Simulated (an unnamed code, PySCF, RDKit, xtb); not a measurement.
# Which structure has the formula CH6GeOSi?, part 3 of 3

Task: start from the formula CH6GeOSi, draw up candidate structures, narrow them down in stages, and characterise the one that lies lowest at 298.15 K.

xtb, the unnamed code and PySCF; isolated molecules.

**13. Free energies and the winner**

Energies in kcal/mol from c814; G adds the thermal terms to the CCSD(T)/def2-SVP + MP2/def2-TZVPP - MP2/def2-SVP energy. The columns left of the relaxed level are at the tight-binding geometries.

```tsv
label	SMILES	spin	GFN2-xTB	HF/STO-3G	r2SCAN-D4/def2-SVP	B3LYP/6-31G*	HF/def2-SVP	MP2/def2-SVP	CCSD(T)/def2-SVP + MP2/def2-TZVPP - MP2/def2-SVP	G	share at equilibrium	T1
c814	[CH3][SiH2][O][GeH] ‡	singlet	0.0	0.0	0.0	0.0	0.0	0.0	0.0	0.0	90.2 %	0.014
c833a	[CH3][Ge][O][SiH3] ‡	singlet	-5.0	-4.7	1.3	2.6	2.4	1.7	1.2	1.3	9.8 %	0.014
c051a	C[Si](=O)[GeH3]	singlet	28.2	12.8	19.1	22.4	35.2	21.0	20.1	19.8	< 0.1 %	0.017
```

‡ marks the bonded skeleton alone, with all bonds drawn single: no Lewis structure was assigned that passes a check against the bond lengths.

Lowest found: c814, `[CH3][SiH2][O][GeH]` ‡, a singlet of point group C1. Bond lengths: Ge2–O3 1.807 Å, C1–Si4 1.879 Å, O3–Si4 1.672 Å, Si4–H5 1.490 Å, C1–H6 1.097 Å, C1–H7 1.096 Å, Ge2–H8 1.633 Å, Si4–H9 1.492 Å, C1–H10 1.096 Å. Some angles: Ge2–O3–Si4 137.2°, C1–Si4–O3 110.2°, O3–Ge2–H8 96.2°, C1–Si4–H5 109.8°, C1–Si4–H9 110.1°, O3–Si4–H5 108.1°, O3–Si4–H9 110.2°, Si4–C1–H6 110.3°, Si4–C1–H7 111.2°, Si4–C1–H10 111.5°.

```xyz
10

C     0.4316   -1.4597    0.7786
Ge   -1.1586    0.9923   -2.6280
O     0.0926    0.2715   -1.5413
Si    0.4574    0.2886    0.0903
H     1.8173    0.8750    0.2543
H     0.7120   -1.4554    1.8395
H     1.1379   -2.1059    0.2457
H    -1.9828    1.7743   -1.4545
H    -0.5181    1.1443    0.8270
H    -0.5651   -1.9083    0.6968
```

‡ marks the bonded skeleton alone, with all bonds drawn single: no Lewis structure was assigned that passes a check against the bond lengths.

**14. Density, orbitals and dipole (PBE0/def2-TZVPD)**

input.yaml

```yaml
crystal:
  periodic: [false, false, false]
  atoms:
    - symbol: C
      position_ang: [0.431591, -1.459730, 0.778631]
    - symbol: Ge
      position_ang: [-1.158552, 0.992252, -2.627998]
    - symbol: O
      position_ang: [0.092650, 0.271465, -1.541313]
    - symbol: Si
      position_ang: [0.457393, 0.288584, 0.090336]
    - symbol: H
      position_ang: [1.817263, 0.874983, 0.254339]
    - symbol: H
      position_ang: [0.712011, -1.455448, 1.839495]
    - symbol: H
      position_ang: [1.137936, -2.105916, 0.245730]
    - symbol: H
      position_ang: [-1.982753, 1.774286, -1.454464]
    - symbol: H
      position_ang: [-0.518055, 1.144273, 0.827027]
    - symbol: H
      position_ang: [-0.565052, -1.908260, 0.696755]
basis:
  gaussian: {orbitals: def2-TZVPD}
hamiltonian: {xc: pbe0}
output: {forces: true, orbitals: {seedname: orbitals}}
```

Started as:

```console
dft run input.yaml --threads 2 --pin off --max-ram 4350MiB --events-out events.jsonl --progress --plain --runs-dir runs
```

The log of the run, shortened:

```text
Warning: RAYON_NUM_THREADS=2 ignored (pool sized by the plan → 2); use --threads N
Functional definition: PBE0
  name "PBE0"
[...]
1386 factors; their error is unknown
[...]
mean field -67566.42201510 eV, -2483.0202108890 hartree, gradient 1.5e-5 eV, S^2 0.000000; 0 other end points of the search recorded, 0 dependent functions left out
[...]
reference -67566.42205483 eV, -2483.0202123494 hartree; 33, 33 occupied and 195, 195 virtual orbitals, 1386 factors
[...]
Atom 5 at     0.712011    -1.455448     1.839495 Å, force    -0.026054     0.035583    -0.113891 eV/Å
Atom 6 at     1.137936    -2.105916     0.245730 Å, force    -0.054431     0.090375     0.035570 eV/Å
Atom 7 at    -1.982753     1.774286    -1.454464 Å, force     0.119558    -0.107285    -0.129411 eV/Å
Atom 8 at    -0.518055     1.144273     0.827027 Å, force    -0.002735    -0.014755    -0.060088 eV/Å
Atom 9 at    -0.565052    -1.908260     0.696755 Å, force     0.085938     0.075405    -0.000266 eV/Å
Dipole moment:    -0.113013    -0.061959     0.022186 e Å
```

It took 12 s on 2 threads of Intel Xeon at 2.70GHz, shared host; peak memory 0.68 GiB.

**15. Frequencies after a tight-binding relaxation (GFN2-xTB)**

start.xyz

```xyz
10
c814
C      0.431591    -1.459730     0.778631
Ge    -1.158552     0.992252    -2.627998
O      0.092650     0.271465    -1.541313
Si     0.457393     0.288584     0.090336
H      1.817263     0.874983     0.254339
H      0.712011    -1.455448     1.839495
H      1.137936    -2.105916     0.245730
H     -1.982753     1.774286    -1.454464
H     -0.518055     1.144273     0.827027
H     -0.565052    -1.908260     0.696755
```

Started as:

```console
xtb start.xyz --gfn 2 --ohess tight
```

The log of the run, shortened:

```text
[...]
         ::                     SUMMARY                     ::
         :::::::::::::::::::::::::::::::::::::::::::::::::::::
         :: total energy             -13.009341151618 Eh    ::
         :: gradient norm              0.000123491668 Eh/a0 ::
         :: HOMO-LUMO gap              3.226238529857 eV    ::
         ::.................................................::
         :: SCC energy               -13.109494880200 Eh    ::
         :: -> isotropic ES            0.024517361604 Eh    ::
         :: -> anisotropic ES          0.004153340509 Eh    ::
         :: -> anisotropic XC          0.001267747421 Eh    ::
         :: -> dispersion             -0.006316632422 Eh    ::
         :: repulsion energy           0.100153728583 Eh    ::
         :: add. restraining           0.000000000000 Eh    ::
         :: total charge              -0.000000000000 e     ::
         :::::::::::::::::::::::::::::::::::::::::::::::::::::
[...]
          | TOTAL ENERGY              -13.009341151622 Eh   |
          | TOTAL ENTHALPY            -12.939978176257 Eh   |
          | TOTAL FREE ENERGY         -12.981988918750 Eh   |
          | GRADIENT NORM               0.000123624750 Eh/α |
[...]
```

**16. Electronic excitations (TD-CAM-B3LYP/def2-SVPD)**

An in-house driver calls PySCF's response routines at TD-CAM-B3LYP/def2-SVPD; it has no typed input.

The log of the run:

```text
coarse grid: 39024 points
cycle   1  E = -2482.9809969694  dE = -5.882e-01  |g| = 8.591e-01  |ddm| = 3.572e+00
cycle   2  E = -2482.6598125773  dE =  3.212e-01  |g| = 1.532e+00  |ddm| = 2.356e+00
cycle   3  E = -2483.1169297478  dE = -4.571e-01  |g| = 1.413e-01  |ddm| = 1.523e+00
cycle   4  E = -2483.1205968556  dE = -3.667e-03  |g| = 5.318e-02  |ddm| = 2.442e-01
cycle   5  E = -2483.1210399501  dE = -4.431e-04  |g| = 6.401e-03  |ddm| = 5.900e-02
cycle   6  E = -2483.1210537463  dE = -1.380e-05  |g| = 1.387e-03  |ddm| = 1.504e-02
cycle   7  E = -2483.1210547085  dE = -9.622e-07  |g| = 4.294e-04  |ddm| = 4.257e-03
final grid: 79616 points
cycle   8  E = -2483.1210506425  dE = -8.258e-08  |g| = 4.800e-04  |ddm| = 2.543e-03
cycle   9  E = -2483.1210505912  dE =  5.135e-08  |g| = 7.606e-04  |ddm| = 1.238e-03
cycle  10  E = -2483.1210506993  dE = -1.081e-07  |g| = 5.546e-05  |ddm| = 7.100e-04
cycle  11  E = -2483.1210507004  dE = -1.142e-09  |g| = 2.894e-05  |ddm| = 1.016e-04
cycle  12  E = -2483.1210507008  dE = -4.038e-10  |g| = 5.627e-06  |ddm| = 8.843e-05
converged SCF energy = -2483.1210507008

Static polarisability (au): isotropic 75.726, principal 65.742 72.204 89.233

Singlet excitations
state   eV       nm        f      main configurations
  1   3.0281    409.4   0.01221   H->L 0.99
  2   5.3240    232.9   0.00867   H-2->L 0.75, H-3->L 0.13, H-1->L 0.09
  3   5.7180    216.8   0.01736   H->L+1 0.86
  4   5.9101    209.8   0.11473   H-1->L 0.76, H-2->L 0.10
  5   6.5500    189.3   0.18281   H->L+2 0.79, H->L+3 0.15
  6   7.0686    175.4   0.01648   H-3->L 0.74, H-2->L 0.09
  7   7.4870    165.6   0.00528   H->L+3 0.38, H-5->L 0.23
  8   7.5534    164.1   0.01051   H-5->L 0.41, H->L+3 0.20, H-4->L 0.13

Triplet excitations (Tamm-Dancoff, eV): 2.0060 4.9013 4.9657
```

The roots found:

```tsv
excited state	energy (eV)	strength
1	3.028	0.0122
2	5.324	0.0087
3	5.718	0.0174
4	5.910	0.1147
5	6.550	0.1828
6	7.069	0.0165
7	7.487	0.0053
8	7.553	0.0105
```

**17. NMR shieldings (GIAO PBE0/pcSseg-1)**

An in-house driver calls PySCF's response routines at GIAO PBE0/pcSseg-1; it has no typed input.

The log of the run:

```text
coarse grid: 39024 points
cycle   1  E = -2482.5401273450  dE = -5.994e-01  |g| = 1.163e+00  |ddm| = 2.857e+00
cycle   2  E = -2481.6180515715  dE =  9.221e-01  |g| = 2.295e+00  |ddm| = 2.082e+00
cycle   3  E = -2482.6692163840  dE = -1.051e+00  |g| = 4.689e-01  |ddm| = 1.794e+00
cycle   4  E = -2482.7121442817  dE = -4.293e-02  |g| = 1.069e-01  |ddm| = 3.759e-01
cycle   5  E = -2482.7136164864  dE = -1.472e-03  |g| = 2.777e-02  |ddm| = 1.260e-01
cycle   6  E = -2482.7138084618  dE = -1.920e-04  |g| = 5.965e-03  |ddm| = 3.472e-02
cycle   7  E = -2482.7138156830  dE = -7.221e-06  |g| = 1.195e-03  |ddm| = 5.985e-03
final grid: 79616 points
cycle   8  E = -2482.7138370312  dE =  4.478e-08  |g| = 1.466e-03  |ddm| = 2.186e-03
cycle   9  E = -2482.7138366429  dE =  3.883e-07  |g| = 2.049e-03  |ddm| = 2.206e-03
cycle  10  E = -2482.7138373310  dE = -6.881e-07  |g| = 4.401e-04  |ddm| = 1.435e-03
cycle  11  E = -2482.7138373649  dE = -3.390e-08  |g| = 1.820e-05  |ddm| = 2.693e-04
cycle  12  E = -2482.7138373650  dE = -1.010e-10  |g| = 6.149e-06  |ddm| = 2.824e-05
converged SCF energy = -2482.7138373650

GIAO shielding tensors (ppm)
atom      isotropic    diamagn.    paramagn.     s11        s22        s33       span
  0 C      183.887     254.770     -70.884    169.275    187.635    194.750     25.476
  1 Ge     411.456    2753.258   -2341.802  -1158.023   1079.398   1312.994   2471.016
  2 O       26.592     402.251    -375.659   -210.881    -99.889    390.547    601.428
  3 Si     347.115     879.347    -532.232    280.679    335.745    424.921    144.242
  4 H       25.869      29.171      -3.302     22.713     24.653     30.242      7.529
  5 H       31.405      29.952       1.453     27.748     27.786     38.680     10.932
  6 H       30.537      29.985       0.552     26.786     28.145     36.680      9.893
  7 H       21.792      27.599      -5.807     15.752     18.295     31.328     15.577
  8 H       25.997      30.008      -4.011     23.051     25.042     29.898      6.847
  9 H       30.890      31.198      -0.309     27.152     28.458     37.058      9.906
```

Isotropic shieldings (absolute, not shifts):

```tsv
atoms	shielding (ppm)
C1	183.9
Ge2	411.5
O3	26.6
Si4	347.1
H5	25.87
H6	31.40
H7	30.54
H8	21.79
H9	26.00
H10	30.89
```

**18. The cation at the same geometry (PBE0/def2-TZVPD)**

input.yaml

```yaml
crystal:
  periodic: [false, false, false]
  atoms:
    - {symbol: C, position_ang: [0.431591, -1.459730, 0.778631]}
    - {symbol: Ge, position_ang: [-1.158552, 0.992252, -2.627998]}
    - {symbol: O, position_ang: [0.092650, 0.271465, -1.541313]}
    - {symbol: Si, position_ang: [0.457393, 0.288584, 0.090336]}
    - {symbol: H, position_ang: [1.817263, 0.874983, 0.254339]}
    - {symbol: H, position_ang: [0.712011, -1.455448, 1.839495]}
    - {symbol: H, position_ang: [1.137936, -2.105916, 0.245730]}
    - {symbol: H, position_ang: [-1.982753, 1.774286, -1.454464]}
    - {symbol: H, position_ang: [-0.518055, 1.144273, 0.827027]}
    - {symbol: H, position_ang: [-0.565052, -1.908260, 0.696755]}
basis:
  gaussian:
    orbitals: def2-TZVPD
total_charge: 1
magnetization:
  spin_polarized: true
  initial_magnetization: 1
hamiltonian:
  xc: {name: PBE0}
```

Started as:

```console
dft run input.yaml --threads 2 --pin off --max-ram 4350MiB --events-out events.jsonl --progress --plain --runs-dir runs
```

The log of the run, shortened:

```text
Warning: RAYON_NUM_THREADS=2 ignored (pool sized by the plan → 2); use --threads N
Functional definition: PBE0
  name "PBE0"
[...]
1386 factors; their error is unknown
[...]
mean field -67557.32560553 eV, -2482.6859240031 hartree, gradient 1.8e-5 eV, S^2 0.761067; 6 other end points of the search recorded, 0 dependent functions left out
reference -67557.32564238 eV, -2482.6859253575 hartree; 33, 32 occupied and 195, 196 virtual orbitals, 1386 factors
Total energy: -67557.32564238 eV, -2482.6859253575 hartree
```

Run time: 27 s. Hardware: 2 threads of Intel Xeon at 2.70GHz, shared host; peak memory 0.93 GiB.

Difference from the parent: 9.10 eV.

**19. The anion at the same geometry (PBE0/def2-TZVPD)**

Edit input.yaml of step 18 so:

```diff
@@ -16,3 +16,4 @@
     orbitals: def2-TZVPD
-total_charge: 1
+hamiltonian:
+  xc: {name: PBE0}
 magnetization:
@@ -20,3 +21,4 @@
   initial_magnetization: 1
-hamiltonian:
-  xc: {name: PBE0}
+scf:
+  lower_state_search: off
+total_charge: -1
```

Started as:

```console
dft run input.yaml --threads 2 --pin off --max-ram 4350MiB --events-out events.jsonl --progress --plain --runs-dir runs
```

The log of the run, shortened:

```text
Warning: RAYON_NUM_THREADS=2 ignored (pool sized by the plan → 2); use --threads N
Functional definition: PBE0
  name "PBE0"
[...]
1386 factors; their error is unknown
[...]
mean field -67567.11849973 eV, -2483.0458062273 hartree, gradient 4.0e-6 eV, S^2 0.755566; 0 other end points of the search recorded, 0 dependent functions left out
reference -67567.11854446 eV, -2483.0458078710 hartree; 34, 33 occupied and 194, 195 virtual orbitals, 1386 factors
Total energy: -67567.11854446 eV, -2483.0458078710 hartree
Checks for a lower state left out: stability, starts, cluster_reference, orbital_swaps, neighbouring_geometries, increment
```

Run time: 12 s. Hardware: 2 threads of Intel Xeon at 2.70GHz, shared host; peak memory 0.76 GiB.

Parent less the species with the added electron: 0.70 eV.

**20. The triplet at the same geometry (PBE0/def2-TZVPD)**

Edit input.yaml of step 19 so:

```diff
@@ -14,11 +14,4 @@
 basis:
-  gaussian:
-    orbitals: def2-TZVPD
-hamiltonian:
-  xc: {name: PBE0}
-magnetization:
-  spin_polarized: true
-  initial_magnetization: 1
-scf:
-  lower_state_search: off
-total_charge: -1
+  gaussian: {orbitals: def2-TZVPD}
+magnetization: {spin_polarized: true, initial_magnetization: 2}
+hamiltonian: {xc: pbe0}
```

Started as:

```console
dft run input.yaml --threads 2 --pin off --max-ram 4350MiB --events-out events.jsonl --progress --plain --runs-dir runs
```

The log of the run, shortened:

```text
Warning: RAYON_NUM_THREADS=2 ignored (pool sized by the plan → 2); use --threads N
Functional definition: PBE0
  name "PBE0"
[...]
1386 factors; their error is unknown
[...]
mean field -67564.37592402 eV, -2482.9450184288 hartree, gradient 8.5e-5 eV, S^2 2.006449; 0 other end points of the search recorded, 0 dependent functions left out
reference -67564.37596689 eV, -2482.9450200042 hartree; 34, 32 occupied and 194, 196 virtual orbitals, 1386 factors
Total energy: -67564.37596689 eV, -2482.9450200042 hartree
```

Wall time 12 s (2 threads of Intel Xeon at 2.70GHz, shared host); peak memory 0.85 GiB.

It lies 2.05 eV above the singlet.

**21. What came out**

What follows sums up all 3 parts.

| quantity | value |
| --- | --- |
| lowest structure found | [CH3][SiH2][O][GeH] ‡, singlet, C1 |
| next finalist | [CH3][Ge][O][SiH3] ‡, singlet, 1.3 kcal/mol higher in G |
| share at equilibrium, among the finalists | 90.2 % |
| funnel | 78 starts, 66 minima at GFN2-xTB, 8 screening runs, 3 rescued, 3 relaxed, 3 ranked |
| harmonic wavenumbers, lowest and highest (B3LYP/6-31G*) | 33 and 3128 cm⁻¹ |
| rotational constants, same geometry | 0.4389, 0.04254, 0.04096 cm⁻¹ |
| dipole moment (PBE0/def2-TZVPD) | 0.63 D |
| HOMO energy (PBE0/def2-TZVPD) | -6.90 eV |
| LUMO energy (PBE0/def2-TZVPD) | -2.48 eV |
| HOMO–LUMO gap (PBE0/def2-TZVPD) | 4.42 eV |
| lowest excitation (TD-CAM-B3LYP/def2-SVPD) | 3.03 eV (f = 0.012) |
| strongest of the states computed, same level | 6.55 eV (f = 0.183) |
| lowest triplet excitation, same level, Tamm-Dancoff | 2.01 eV |
| vertical ionisation energy | 9.10 eV |
| vertical electron affinity | 0.70 eV |
| vertical triplet less singlet | +2.05 eV |

What this shows: `[CH3][SiH2][O][GeH]` ‡ comes out lowest. It came from a random start; the drawn patterns missed it. Its margin of 1.3 kcal/mol is inside the likely error of CCSD(T)/def2-SVP + MP2/def2-TZVPP - MP2/def2-SVP with harmonic terms (about 1.5 kcal/mol), so the order of the first two is not settled. r2SCAN-D4/def2-SVP, B3LYP/6-31G*, HF/def2-SVP and MP2/def2-SVP already put its bonding pattern lowest among the structures in one piece; GFN2-xTB and HF/STO-3G favour the singlet [CH3][Ge][O][SiH3] ‡. The search is not exhaustive (a finite list of starts, one conformer a finalist), so a lower isomer can't be ruled out. Patterns outside the rules of the enumeration were met only by chance. The lowest isomer need not be the one that is made and kept in a bottle, which depends on barriers.

‡ marks the bonded skeleton alone, with all bonds drawn single: no Lewis structure was assigned that passes a check against the bond lengths.
